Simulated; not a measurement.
# AgB: what a guessed cell relaxes into, part 2 of 4

The task: take a trial cell of AgB to zero force and stress.

DFT PBE, scalar-relativistic, plane waves, PAW.

**3. Rough relaxation on the coarse mesh**

File input.yaml:

```yaml
crystal:
  lattice:
    - [3.655233, 0.0, 0.0]
    - [0.0, 3.655233, 0.0]
    - [0.0, 0.0, 14.0]
  atoms:
    - { symbol: Ag, position: [0.0, 0.0, 0.5] }
    - { symbol: B, position: [0.5, 0.5, 0.5] }
  periodic: [true, true, false]
basis:
  ecutwfc: 420
kpoints:
  mp_grid: { grid: [6, 6, 1] }
hamiltonian:
  xc: pbe
scf:
  occupations: { method: gaussian, width: 0.1 }
  lower_state_search: "off"
output:
  forces: true
  stress: true
  eigenvalues: true
relax:
  adjacent_minimum: "off"
  f_tol: 0.04
  max_steps: 70
  cell: { stress_2d_tol: 0.16 }
```

Started as:

```bash
dft run input.yaml --threads 1 --pin off --max-ram 2048MiB --backend cpu --events-out ev --progress --plain --runs-dir out
```

Standard output:

```text
Warning: crystal.periodic: the lattice vector that does not repeat stood 0.000° off the slab's normal, 14.000 Å along it as the deck builds it. The run solves the slab on a vector along the normal, 23.800 Å long, with every atom where it was (on the deck's vector they left 14.00 Å outside them, and the widest stretch free of ions among them is 0.00 Å). A fractional position that the run reports is one of the run's cell, which starts as this one, and not of the deck's: it goes into a deck with that cell's vectors. The slab on that cell runs as it stands in a deck that lists each atom with its symbol and moment, types crystal.periodic and leaves out crystal.checkpoint, crystal.saddle_side, crystal.structure_sha256, crystal.space_group, crystal.setting, crystal.reduce_to_primitive, crystal.supercell, crystal.defects and each atom's wyckoff. Where those keys changed the vectors of the plane, lay the indices of each lattice_plane and lattice_line anew on these rows. Along the normal they count this vector already. An outside_sphere can name other atoms there (type this run's as sites). In the order of the run's atom list the slab is: crystal.lattice: [[3.655233, 0.0, 0.0], [0.0, 3.655233, 0.0], [0.0, 0.0, 23.8]]; position: [0.0, 0.0, 0.2941176470588235]; position: [0.4999999999999999, 0.4999999999999999, 0.2941176470588235];
Warning: RAYON_NUM_THREADS=1 ignored (pool sized by the plan → 1); use --threads N
crystal.periodic: the lattice vector that does not repeat stood 0.000° off the slab's normal, 14.000 Å along it as the deck builds it. The run solves the slab on a vector along the normal, 23.800 Å long, with every atom where it was (on the deck's vector they left 14.00 Å outside them, and the widest stretch free of ions among them is 0.00 Å). A fractional position that the run reports is one of the run's cell, which starts as this one, and not of the deck's: it goes into a deck with that cell's vectors. The slab on that cell runs as it stands in a deck that lists each atom with its symbol and moment, types crystal.periodic and leaves out crystal.checkpoint, crystal.saddle_side, crystal.structure_sha256, crystal.space_group, crystal.setting, crystal.reduce_to_primitive, crystal.supercell, crystal.defects and each atom's wyckoff. Where those keys changed the vectors of the plane, lay the indices of each lattice_plane and lattice_line anew on these rows. Along the normal they count this vector already. An outside_sphere can name other atoms there (type this run's as sites). In the order of the run's atom list the slab is: crystal.lattice: [[3.655233, 0.0, 0.0], [0.0, 3.655233, 0.0], [0.0, 0.0, 23.8]]; position: [0.0, 0.0, 0.2941176470588235]; position: [0.4999999999999999, 0.4999999999999999, 0.2941176470588235];
Engine: dft, aarch64-unknown-linux-gnu
Pseudopotentials: kind: paw
Pseudopotential: Ag, paw, valence charge 19, recommended cutoff 420 eV (normal), Ag.paw
Pseudopotential: B, paw, valence charge 3, recommended cutoff 420 eV (normal), B.paw
Functional definition: PBE
  parameter kappa = 0.804
  parameter beta = 0.06672455060314922
  exchange = pbe_x(kappa = kappa, mu = beta*pi^2/3)
  correlation = pbe_c(beta = beta)
Crystal: 2 atoms, lattice volume = 317.985 Å³
Basis set: ecut = 420 eV, 6223 PW (Γ), exchange–correlation on 50×50×320 points (8 copies of the dense FFT grid, shifted against one another)
Bands: 15, of which v1, the nominal top of the filled ones, is band 11 counted from 1 (10 counted from 0)
Symmetry: 16 space group operations
Space group: P4/mmm (ITA 123), of the structure as read, at distance tolerance 6.8e-5 Å
k-points: 10 of 36
Non-local potential: Ag, projectors of the file, l = 0: 3, l = 1: 2, l = 2: 2, l = 3: 1
Non-local potential: B, projectors of the file, l = 0: 2, l = 1: 2, l = 2: 1
PAW form: soft (Blöchl's): semilocal exchange-correlation on the pseudo side does not see the compensation charge
PAW one-centre angular grid: Ag, 590 points (default); XC on 64 Gauss nodes
PAW one-centre angular grid: B, 110 points (default); XC on 64 Gauss nodes
Initial density: superposition of atomic densities (neutral atoms: chi_scale 0, normalization atom), corrected by the library's trained network
Initial wavefunctions: pseudopotential atomic-orbital guess
Functional: x = pbe(κ = 0.804, μ = 0.2195149727645171), c = pbe(β = 0.06672455060314922)
SCF iter   1: F=—  HF=-7742.183971 eV  |F-HF|=—  |Δ(HF+E_count)|=         —  Δρ=1.39e-3  dr2=7.22e-3  ethr=1.77e-3  ⟨swp⟩=8.1  Hψ=1014  notcnv=0
preconditioner: auto → LDOS  [insulator: Δε(μ)=0.224 eV  Ē_g=6.964 eV  σ=0.100 eV  W_gap=0.78  n_scr=24 (ndim 8)  ℏωp=7.8 eV  f_vac=0.809  D(μ)=1.34/eV (n_scr^D=6)  ε∞_Penn≈2.3  β→1.0]
SCF iter   2: F=—  HF=-7742.186560 eV  |F-HF|=—  |Δ(HF+E_count)|=   2.59e-3  Δρ=5.79e-4  dr2=8.09e-4  ethr=3.28e-5  ⟨swp⟩=3.0  Hψ=418  notcnv=0
SCF iter   3: F=—  HF=-7742.187029 eV  |F-HF|=—  |Δ(HF+E_count)|=   4.69e-4  Δρ=5.78e-4  dr2=9.28e-4  ethr=3.68e-6  ⟨swp⟩=2.6  Hψ=318  notcnv=0
SCF iter   4: F=—  HF=-7742.186809 eV  |F-HF|=—  |Δ(HF+E_count)|=   2.20e-4  Δρ=5.02e-5  dr2=6.77e-6  ethr=3.68e-6  ⟨swp⟩=3.2  Hψ=314  notcnv=0
SCF iter   5: F=—  HF=-7742.186734 eV  |F-HF|=—  |Δ(HF+E_count)|=   7.47e-5  Δρ=1.08e-5  dr2=5.18e-7  ethr=3.08e-8  ⟨swp⟩=3.2  Hψ=272  notcnv=0
iter 6 did not close the SCF: its close was put off until two iterations running show no level that it waits for move by more than its bar (scf_convergence_deferred on its scf_iter line)
SCF iter   6: F=-7742.186735 eV  HF=-7742.186735 eV  |F-HF|=2.24e-8  |Δ(HF+E_count)|=   1.32e-6  Δρ=3.36e-6  dr2=4.80e-8  ethr=4.55e-10  ⟨swp⟩=11.6  Hψ=928  notcnv=0
SCF iter   7: F=-7742.186735 eV  HF=-7742.186735 eV  |F-HF|=2.11e-9  |Δ(HF+E_count)|=   4.28e-8  Δρ=3.71e-7  dr2=5.53e-10  ethr=2.18e-10  ⟨swp⟩=3.2  Hψ=588  notcnv=0
SCF 1 converged in 7 iterations: F = -7742.186735 eV  dr2 = 5.53e-10
relax step   1: F+E_penalty+E_count = -7742.18673545 eV  Δ(F+E_penalty+E_count) = +0.000e0 eV  max|allowed force component| = 9.940e-29 eV/Å  Δτ_max = 0.0000 Å  P = -6.933 N/m  Ω = 317.985 Å³  fix = [c, alpha, beta]  reactions: c +0.000 N/m  (7 SCF iters, dr2 threshold 1.00e-7 eV, accepted)
Crystal: 2 atoms, lattice volume = 287.737 Å³
Basis set: ecut = 420 eV, 5603 PW (Γ), exchange–correlation on 50×50×320 points (8 copies of the dense FFT grid, shifted against one another)
Initial density: handed on by an earlier stage of this run
Initial wavefunctions: those handed on with the density
iter 1 solved again at ethr=1.08e-3 eV; its pass at ethr=3.10e-3 eV (dr2=2.37e-1 eV) is discarded
SCF iter   1: F=—  HF=-7742.836524 eV  |F-HF|=—  |Δ(HF+E_count)|=         —  Δρ=7.79e-3  dr2=2.40e-1  ethr=1.08e-3  ⟨swp⟩=2.1  Hψ=1097  notcnv=0
preconditioner: auto → LDOS  [insulator: Δε(μ)=0.231 eV  Ē_g=7.219 eV  σ=0.100 eV  W_gap=0.74  n_scr=12 (ndim 8)  ℏωp=8.2 eV  f_vac=0.809  D(μ)=1.05/eV (n_scr^D=6)  ε∞_Penn≈2.3  β→1.0]
SCF iter   2: F=—  HF=-7742.849909 eV  |F-HF|=—  |Δ(HF+E_count)|=   1.34e-2  Δρ=1.06e-2  dr2=2.96e-1  ethr=1.08e-3  ⟨swp⟩=3.1  Hψ=365  notcnv=0
SCF iter   3: F=—  HF=-7742.780536 eV  |F-HF|=—  |Δ(HF+E_count)|=   6.94e-2  Δρ=2.48e-3  dr2=1.36e-2  ethr=1.08e-3  ⟨swp⟩=2.4  Hψ=331  notcnv=0
SCF iter   4: F=—  HF=-7742.779567 eV  |F-HF|=—  |Δ(HF+E_count)|=   9.68e-4  Δρ=4.92e-4  dr2=6.02e-4  ethr=6.20e-5  ⟨swp⟩=3.0  Hψ=317  notcnv=0
SCF iter   5: F=—  HF=-7742.779453 eV  |F-HF|=—  |Δ(HF+E_count)|=   1.15e-4  Δρ=1.12e-4  dr2=2.78e-5  ethr=2.74e-6  ⟨swp⟩=3.1  Hψ=317  notcnv=0
SCF iter   6: F=—  HF=-7742.779355 eV  |F-HF|=—  |Δ(HF+E_count)|=   9.82e-5  Δρ=3.58e-5  dr2=2.95e-6  ethr=1.27e-7  ⟨swp⟩=3.0  Hψ=268  notcnv=0
SCF iter   7: F=—  HF=-7742.779354 eV  |F-HF|=—  |Δ(HF+E_count)|=   1.46e-7  Δρ=1.02e-5  dr2=2.39e-7  ethr=1.34e-8  ⟨swp⟩=2.8  Hψ=305  notcnv=0
SCF iter   8: F=-7742.779354 eV  HF=-7742.779354 eV  |F-HF|=1.30e-8  |Δ(HF+E_count)|=   5.68e-8  Δρ=3.01e-6  dr2=2.65e-8  ethr=9.09e-10  ⟨swp⟩=9.0  Hψ=794  notcnv=0
SCF 2 converged in 8 iterations: F = -7742.779354 eV  dr2 = 2.65e-8
relax step   2: F+E_penalty+E_count = -7742.77935443 eV  Δ(F+E_penalty+E_count) = -5.926e-1 eV  max|allowed force component| = 2.071e-24 eV/Å  Δτ_max = 0.0000 Å  P = -7.814 N/m  Ω = 287.737 Å³  energy of the carried Pulay correction = +1.792e-3 eV  fix = [c, alpha, beta]  reactions: c +0.000 N/m  (8 SCF iters, dr2 threshold 2.00e-7 eV, accepted)
Crystal: 2 atoms, lattice volume = 259.001 Å³
Basis set: ecut = 420 eV, 5143 PW (Γ), exchange–correlation on 50×50×320 points (8 copies of the dense FFT grid, shifted against one another)
iter 1 solved again at ethr=1.05e-3 eV; its pass at ethr=3.10e-3 eV (dr2=2.32e-1 eV) is discarded
SCF iter   1: F=—  HF=-7743.373779 eV  |F-HF|=—  |Δ(HF+E_count)|=         —  Δρ=8.44e-3  dr2=2.37e-1  ethr=1.05e-3  ⟨swp⟩=1.8  Hψ=1111  notcnv=0
preconditioner: auto → LDOS  [insulator: Δε(μ)=0.236 eV  Ē_g=7.953 eV  σ=0.100 eV  W_gap=0.89  n_scr=12 (ndim 8)  ℏωp=8.6 eV  f_vac=0.806  D(μ)=0.30/eV (n_scr^D=2)  ε∞_Penn≈2.2  β→1.0]
SCF iter   2: F=—  HF=-7743.389246 eV  |F-HF|=—  |Δ(HF+E_count)|=   1.55e-2  Δρ=1.07e-2  dr2=2.90e-1  ethr=1.05e-3  ⟨swp⟩=3.2  Hψ=383  notcnv=0
SCF iter   3: F=—  HF=-7743.318012 eV  |F-HF|=—  |Δ(HF+E_count)|=   7.12e-2  Δρ=1.53e-3  dr2=5.58e-3  ethr=1.05e-3  ⟨swp⟩=2.3  Hψ=339  notcnv=0
SCF iter   4: F=—  HF=-7743.318424 eV  |F-HF|=—  |Δ(HF+E_count)|=   4.11e-4  Δρ=3.89e-4  dr2=2.81e-4  ethr=2.54e-5  ⟨swp⟩=3.2  Hψ=344  notcnv=0
SCF iter   5: F=—  HF=-7743.318379 eV  |F-HF|=—  |Δ(HF+E_count)|=   4.50e-5  Δρ=1.88e-4  dr2=6.76e-5  ethr=1.28e-6  ⟨swp⟩=2.7  Hψ=281  notcnv=0
SCF iter   6: F=—  HF=-7743.318258 eV  |F-HF|=—  |Δ(HF+E_count)|=   1.21e-4  Δρ=1.08e-4  dr2=1.94e-5  ethr=3.07e-7  ⟨swp⟩=2.1  Hψ=232  notcnv=0
SCF iter   7: F=—  HF=-7743.318255 eV  |F-HF|=—  |Δ(HF+E_count)|=   2.79e-6  Δρ=2.31e-5  dr2=7.58e-7  ethr=8.83e-8  ⟨swp⟩=3.0  Hψ=310  notcnv=0
SCF iter   8: F=-7743.318255 eV  HF=-7743.318255 eV  |F-HF|=4.96e-8  |Δ(HF+E_count)|=   1.13e-7  Δρ=5.14e-6  dr2=5.60e-8  ethr=9.09e-10  ⟨swp⟩=9.6  Hψ=865  notcnv=0
SCF 3 converged in 8 iterations: F = -7743.318255 eV  dr2 = 5.60e-8
relax step   3: F+E_penalty+E_count = -7743.31825504 eV  Δ(F+E_penalty+E_count) = -5.389e-1 eV  max|allowed force component| = 7.889e-31 eV/Å  Δτ_max = 0.0000 Å  P = -6.355 N/m  Ω = 259.001 Å³  energy of the carried Pulay correction = +3.668e-3 eV  fix = [c, alpha, beta]  reactions: c +0.000 N/m  (8 SCF iters, dr2 threshold 2.00e-7 eV, accepted)
Crystal: 2 atoms, lattice volume = 231.776 Å³
Basis set: ecut = 420 eV, 4575 PW (Γ), exchange–correlation on 50×50×320 points (8 copies of the dense FFT grid, shifted against one another)
iter 1 solved again at ethr=1.17e-3 eV; its pass at ethr=3.10e-3 eV (dr2=2.58e-1 eV) is discarded
SCF iter   1: F=—  HF=-7743.720883 eV  |F-HF|=—  |Δ(HF+E_count)|=         —  Δρ=9.31e-3  dr2=2.61e-1  ethr=1.17e-3  ⟨swp⟩=1.6  Hψ=1123  notcnv=0
preconditioner: auto → none  [insulator: Δε(μ)=0.845 eV  Ē_g=8.743 eV  σ=0.100 eV  W_gap=1.00  n_scr=12 (ndim 8)  ℏωp=9.1 eV  f_vac=0.806  D(μ)=0.00/eV (n_scr^D=0)  ε∞_Penn≈2.1]
SCF iter   2: F=—  HF=-7743.691341 eV  |F-HF|=—  |Δ(HF+E_count)|=   2.95e-2  Δρ=7.82e-3  dr2=1.45e-1  ethr=1.17e-3  ⟨swp⟩=2.9  Hψ=319  notcnv=0
SCF iter   3: F=—  HF=-7743.653497 eV  |F-HF|=—  |Δ(HF+E_count)|=   3.78e-2  Δρ=1.32e-3  dr2=1.70e-3  ethr=6.61e-4  ⟨swp⟩=2.6  Hψ=357  notcnv=0
SCF iter   4: F=—  HF=-7743.652987 eV  |F-HF|=—  |Δ(HF+E_count)|=   5.10e-4  Δρ=2.93e-4  dr2=1.12e-4  ethr=7.73e-6  ⟨swp⟩=3.3  Hψ=313  notcnv=0
SCF iter   5: F=—  HF=-7743.652878 eV  |F-HF|=—  |Δ(HF+E_count)|=   1.10e-4  Δρ=5.73e-5  dr2=5.46e-6  ethr=5.09e-7  ⟨swp⟩=3.1  Hψ=277  notcnv=0
SCF iter   6: F=-7743.652877 eV  HF=-7743.652877 eV  |F-HF|=1.08e-8  |Δ(HF+E_count)|=   8.21e-7  Δρ=9.48e-6  dr2=4.59e-8  ethr=9.09e-10  ⟨swp⟩=9.4  Hψ=1149  notcnv=0
SCF 4 converged in 6 iterations: F = -7743.652877 eV  dr2 = 4.59e-8
relax step   4: F+E_penalty+E_count = -7743.65287670 eV  Δ(F+E_penalty+E_count) = -3.346e-1 eV  max|allowed force component| = 1.420e-28 eV/Å  Δτ_max = 0.0000 Å  P = -1.851 N/m  Ω = 231.776 Å³  energy of the carried Pulay correction = +5.628e-3 eV  fix = [c, alpha, beta]  reactions: c +0.000 N/m  (6 SCF iters, dr2 threshold 2.00e-7 eV, accepted)
Crystal: 2 atoms, lattice volume = 224.733 Å³
Basis set: ecut = 420 eV, 4415 PW (Γ), exchange–correlation on 50×50×320 points (8 copies of the dense FFT grid, shifted against one another)
iter 1 solved again at ethr=9.33e-5 eV; its pass at ethr=3.10e-3 eV (dr2=2.05e-2 eV) is discarded
SCF iter   1: F=—  HF=-7743.674003 eV  |F-HF|=—  |Δ(HF+E_count)|=         —  Δρ=2.63e-3  dr2=2.10e-2  ethr=9.33e-5  ⟨swp⟩=2.1  Hψ=984  notcnv=0
preconditioner: auto → none  [insulator: Δε(μ)=1.055 eV  Ē_g=9.136 eV  σ=0.100 eV  W_gap=1.00  n_scr=14 (ndim 8)  ℏωp=9.3 eV  f_vac=0.808  D(μ)=0.00/eV (n_scr^D=0)  ε∞_Penn≈2.0]
SCF iter   2: F=—  HF=-7743.670952 eV  |F-HF|=—  |Δ(HF+E_count)|=   3.05e-3  Δρ=2.22e-3  dr2=1.07e-2  ethr=9.33e-5  ⟨swp⟩=2.1  Hψ=256  notcnv=0
SCF iter   3: F=—  HF=-7743.668224 eV  |F-HF|=—  |Δ(HF+E_count)|=   2.73e-3  Δρ=3.96e-4  dr2=1.95e-4  ethr=4.84e-5  ⟨swp⟩=3.3  Hψ=337  notcnv=0
SCF iter   4: F=—  HF=-7743.668098 eV  |F-HF|=—  |Δ(HF+E_count)|=   1.26e-4  Δρ=1.03e-4  dr2=1.17e-5  ethr=8.87e-7  ⟨swp⟩=2.9  Hψ=333  notcnv=0
SCF iter   5: F=—  HF=-7743.668098 eV  |F-HF|=—  |Δ(HF+E_count)|=   3.65e-8  Δρ=3.47e-5  dr2=1.20e-6  ethr=5.31e-8  ⟨swp⟩=3.0  Hψ=311  notcnv=0
SCF iter   6: F=-7743.668097 eV  HF=-7743.668097 eV  |F-HF|=2.28e-8  |Δ(HF+E_count)|=   2.86e-7  Δρ=6.01e-6  dr2=3.71e-8  ethr=9.09e-10  ⟨swp⟩=10.9  Hψ=966  notcnv=0
SCF 5 converged in 6 iterations: F = -7743.668097 eV  dr2 = 3.71e-8
relax step   5: F+E_penalty+E_count = -7743.66809733 eV  Δ(F+E_penalty+E_count) = -1.522e-2 eV  max|allowed force component| = 4.418e-29 eV/Å  Δτ_max = 0.0000 Å  P = +0.343 N/m  Ω = 224.733 Å³  energy of the carried Pulay correction = +6.168e-3 eV  fix = [c, alpha, beta]  reactions: c +0.000 N/m  (6 SCF iters, dr2 threshold 2.00e-7 eV, accepted)
Crystal: 2 atoms, lattice volume = 225.686 Å³
Basis set: ecut = 420 eV, 4439 PW (Γ), exchange–correlation on 50×50×320 points (8 copies of the dense FFT grid, shifted against one another)
iter 1 solved again at ethr=1.49e-6 eV; its pass at ethr=3.10e-3 eV (dr2=3.28e-4 eV) is discarded
SCF iter   1: F=—  HF=-7743.668679 eV  |F-HF|=—  |Δ(HF+E_count)|=         —  Δρ=3.69e-4  dr2=4.18e-4  ethr=1.49e-6  ⟨swp⟩=3.1  Hψ=961  notcnv=0
preconditioner: auto → none  [insulator: Δε(μ)=1.071 eV  Ē_g=9.169 eV  σ=0.100 eV  W_gap=1.00  n_scr=14 (ndim 8)  ℏωp=9.2 eV  f_vac=0.810  D(μ)=0.00/eV (n_scr^D=0)  ε∞_Penn≈2.0]
SCF iter   2: F=—  HF=-7743.668624 eV  |F-HF|=—  |Δ(HF+E_count)|=   5.49e-5  Δρ=3.16e-4  dr2=2.16e-4  ethr=1.49e-6  ⟨swp⟩=3.3  Hψ=289  notcnv=0
SCF iter   3: F=—  HF=-7743.668570 eV  |F-HF|=—  |Δ(HF+E_count)|=   5.40e-5  Δρ=5.32e-5  dr2=3.91e-6  ethr=9.83e-7  ⟨swp⟩=3.3  Hψ=279  notcnv=0
SCF iter   4: F=—  HF=-7743.668470 eV  |F-HF|=—  |Δ(HF+E_count)|=   9.96e-5  Δρ=1.57e-5  dr2=2.43e-7  ethr=1.78e-8  ⟨swp⟩=3.2  Hψ=294  notcnv=0
SCF iter   5: F=-7743.668470 eV  HF=-7743.668470 eV  |F-HF|=7.61e-9  |Δ(HF+E_count)|=   3.01e-9  Δρ=3.04e-6  dr2=1.35e-8  ethr=9.09e-10  ⟨swp⟩=9.8  Hψ=881  notcnv=0
SCF 6 converged in 5 iterations: F = -7743.668470 eV  dr2 = 1.35e-8
relax step   6: F+E_penalty+E_count = -7743.66847031 eV  Δ(F+E_penalty+E_count) = -3.730e-4 eV  max|allowed force component| = 6.626e-29 eV/Å  Δτ_max = 0.0000 Å  P = +0.017 N/m  Ω = 225.686 Å³  energy of the carried Pulay correction = +6.094e-3 eV  fix = [c, alpha, beta]  reactions: c +0.000 N/m  (5 SCF iters, dr2 threshold 2.00e-7 eV, accepted)
Basis set: ecut = 420 eV, 4439 PW (Γ), exchange–correlation on 48×48×320 points (8 copies of the dense FFT grid, shifted against one another)
Initial wavefunctions: pseudopotential atomic-orbital guess (no wavefunctions were taken with the density)
iter 1 solved again at ethr=2.84e-7 eV; its pass at ethr=3.10e-3 eV (dr2=6.25e-5 eV) is discarded
SCF iter   1: F=—  HF=-7743.665368 eV  |F-HF|=—  |Δ(HF+E_count)|=         —  Δρ=2.15e-4  dr2=1.58e-5  ethr=2.84e-7  ⟨swp⟩=5.3  Hψ=1754  notcnv=0
preconditioner: auto → none  [insulator: Δε(μ)=1.071 eV  Ē_g=9.161 eV  σ=0.100 eV  W_gap=1.00  n_scr=14 (ndim 8)  ℏωp=9.2 eV  f_vac=0.809  D(μ)=0.00/eV (n_scr^D=0)  ε∞_Penn≈2.0]
SCF iter   2: F=—  HF=-7743.665377 eV  |F-HF|=—  |Δ(HF+E_count)|=   9.39e-6  Δρ=1.04e-4  dr2=6.29e-6  ethr=7.20e-8  ⟨swp⟩=2.2  Hψ=248  notcnv=0
SCF iter   3: F=—  HF=-7743.665380 eV  |F-HF|=—  |Δ(HF+E_count)|=   2.88e-6  Δρ=5.44e-5  dr2=3.55e-6  ethr=2.86e-8  ⟨swp⟩=3.0  Hψ=295  notcnv=0
SCF iter   4: F=—  HF=-7743.665375 eV  |F-HF|=—  |Δ(HF+E_count)|=   5.43e-6  Δρ=8.36e-6  dr2=2.53e-8  ethr=1.61e-8  ⟨swp⟩=2.9  Hψ=274  notcnv=0
SCF iter   5: F=—  HF=-7743.665386 eV  |F-HF|=—  |Δ(HF+E_count)|=   1.14e-5  Δρ=1.65e-6  dr2=1.85e-9  ethr=1.15e-10  ⟨swp⟩=3.2  Hψ=319  notcnv=0
SCF iter   6: F=-7743.665386 eV  HF=-7743.665386 eV  |F-HF|=4.55e-12  |Δ(HF+E_count)|=   1.08e-9  Δρ=2.01e-7  dr2=4.50e-11  ethr=1.00e-12  ⟨swp⟩=10.7  Hψ=920  notcnv=0
SCF 7 converged in 6 iterations: F = -7743.665386 eV  dr2 = 4.50e-11
relax step   7: F+E_penalty+E_count = -7743.66538598 eV  Δ(F+E_penalty+E_count) = +3.084e-3 eV  max|allowed force component| = 8.835e-29 eV/Å  Δτ_max = 0.0000 Å  P = -0.003 N/m  Ω = 225.686 Å³  fix = [c, alpha, beta]  reactions: c +0.000 N/m  stress off target by 3.47e-3 N/m on what of the cell is left free  SCF on the basis re-selected at this cell (its energy is not comparable with the rows above)  (6 SCF iters)
basis re-selected at this cell: Δ(F+E_penalty+E_count) = +3.084e-3 eV, ΔP = -0.020 N/m vs the last step (what re-selecting the basis moved, of the pressure what is left beyond the Pulay correction that the steps carried, after the strain that the cell walked since its last selection, with what the two solves' SCF thresholds leave and, on support functions, any second-order correction that the steps lacked; it is no measure of the basis error at this ecutwfc). The dense FFT grid was sized anew with the basis: this SCF ran on 24×24×160 points, the steps before it on 25×25×160, so part of this shift can come from that change (see relax.cell in the input reference). This SCF's stress stands 3.47e-3 N/m from its target on what of the cell is left free (relax.cell.stress_2d_tol is 1.60e-1 N/m) and its largest allowed force component is 8.84e-29 eV/Å (relax.f_tol is 4.00e-2 eV/Å): within both
SCF converged after 6 iterations
Free energy (F): -7743.665386 eV
Harris-Foulkes:  -7743.665386 eV  (|F-HF|=4.55e-12)
Internal energy: -7743.665386 eV  (E = F + TS)
E sigma→0 (E₀):  -7743.665386 eV
Fermi energy:    -4.585561 eV
--- Per-component energies (eV) ---
  E_band       = -700.796728
  E_kinetic    = 566.782552
  E_local      = -27605.639343  (includes V_loc(G=0)·N_el)
  E_nonlocal   = 89.893173
  E_hartree    = 13463.642542
  E_xc         = -214.706150
  E_vxc        = -269.989290  (∫ρ·V_xc dr)
  E_paw        = -3977.355180  (= ΣΔE_a)
  E_vpaw       = -409.129527  (= ΣTr[D̂ρ^β])
  E_aug_tail   = 0.000296  (compensation charges beyond the density's cutoff)
  E_ewald      = 9933.716723
  E_smearing   = -0.000000  (= −TS)
  E_closure    = -0.000000  (closes the sum)
  Σ components = -7743.665386   (vs F -7743.665386, Δ=0.00e0)
--- Forces (eV/Å), atoms counted from 1 ---
  atom   1  Ag    -0.00000000    -0.00000000     0.00000000
  atom   2  B      0.00000000     0.00000000     0.00000000
  max |Σ_I F_I| component: 1.77e-28 eV/Å
--- 2D stress c σ (N/m, compression-positive) ---
       -0.003465       0.000000       0.000000
        0.000000      -0.003465       0.000000
        0.000000       0.000000       0.000000
  P = ½ c Tr σ = -0.0035 N/m
--- Band table (eV; the first three rows and the last of 10) ---
  k-point 0: bands = ["-97.7600", "-61.2890", "-61.2890", "-60.9875", "-14.5296", "-11.1393", "-9.9367", "-9.4423", "-9.4423", "-9.2196", "-6.4812", "-2.9599", "-2.9599", "-0.6861", "-0.3081"]
  k-point 1: bands = ["-97.7594", "-61.2996", "-61.2879", "-60.9867", "-14.1008", "-11.0407", "-10.4013", "-9.8326", "-9.4200", "-9.2010", "-5.7234", "-4.0370", "-1.9214", "-0.2636", "0.1019"]
  k-point 2: bands = ["-97.7583", "-61.3208", "-61.2857", "-60.9850", "-12.9846", "-11.1282", "-10.8997", "-10.3841", "-9.3751", "-9.2307", "-5.8984", "-4.0490", "0.2855 (0.2855°)", "0.7810", "0.9551"]
  k-point 9: bands = ["-97.7554", "-61.3275", "-61.3275", "-60.9810", "-13.5710", "-10.0638", "-10.0638", "-9.3418", "-8.9175", "-7.0134", "-7.0134", "-3.5288", "-3.0106", "-0.6726", "3.4801"]
  ° read free of the cell's end (the report's vacuum.weakly_bound_levels)
--- Relaxed structure (6 steps of the walk, 6 accepted, 1 SCFs on fresh bases) ---
  F+E_penalty+E_count = -7743.66538598 eV   max|allowed force component| = 8.835e-29 eV/Å   (the final SCF, on the basis selected at the relaxed cell)
  cell:  # Å, volume = 225.6863 Å³
    - [3.0793857008886603, -4.641222286923549e-34, 0.0]
    - [-4.641222286923549e-34, 3.0793857008886603, 0.0]
    - [0.0, 0.0, 23.8]
  atoms:
    - { symbol: Ag, position: [-7.587311457098688e-33, -8.430346049484994e-34, 0.2941176470588235] }
    - { symbol: B, position: [0.4999999999999999, 0.4999999999999999, 0.2941176470588235] }
```

Wall time 26 s (1 thread of Arm Neoverse V1, shared host); peak memory 0.44 GiB.

Step by step:

```
step  energy from step 1 (eV/cell)  largest force component (eV/Å)  area (Å²)
   1                        0.0000                          0.0000     13.361
   2                       -0.5926                          0.0000     12.090
   3                       -1.1315                          0.0000     10.882
   4                       -1.4661                          0.0000      9.738
   5                       -1.4814                          0.0000      9.443
   6                       -1.4817                          0.0000      9.483
   7                       -1.4787                          0.0000      9.483
```

Step 1 is the start. The plane-wave basis is chosen anew at step 7, where the geometry repeats and the energy can jump. The program itself set the box along c to 23.8 Å, to cut off the images.

```
                                                 before            after
                                 a (Å)            3.655            3.079
                                 b (Å)            3.655            3.079
                                 γ (°)             90.0             90.0
                        area (Å²/atom)             6.68             4.74
thickness between outermost nuclei (Å)             0.00             0.00
                 shortest distance (Å)            2.585            2.177
                           layer group  p4/mmm (No. 61)  p4/mmm (No. 61)
```

(Part 2 of 4 ends here.)
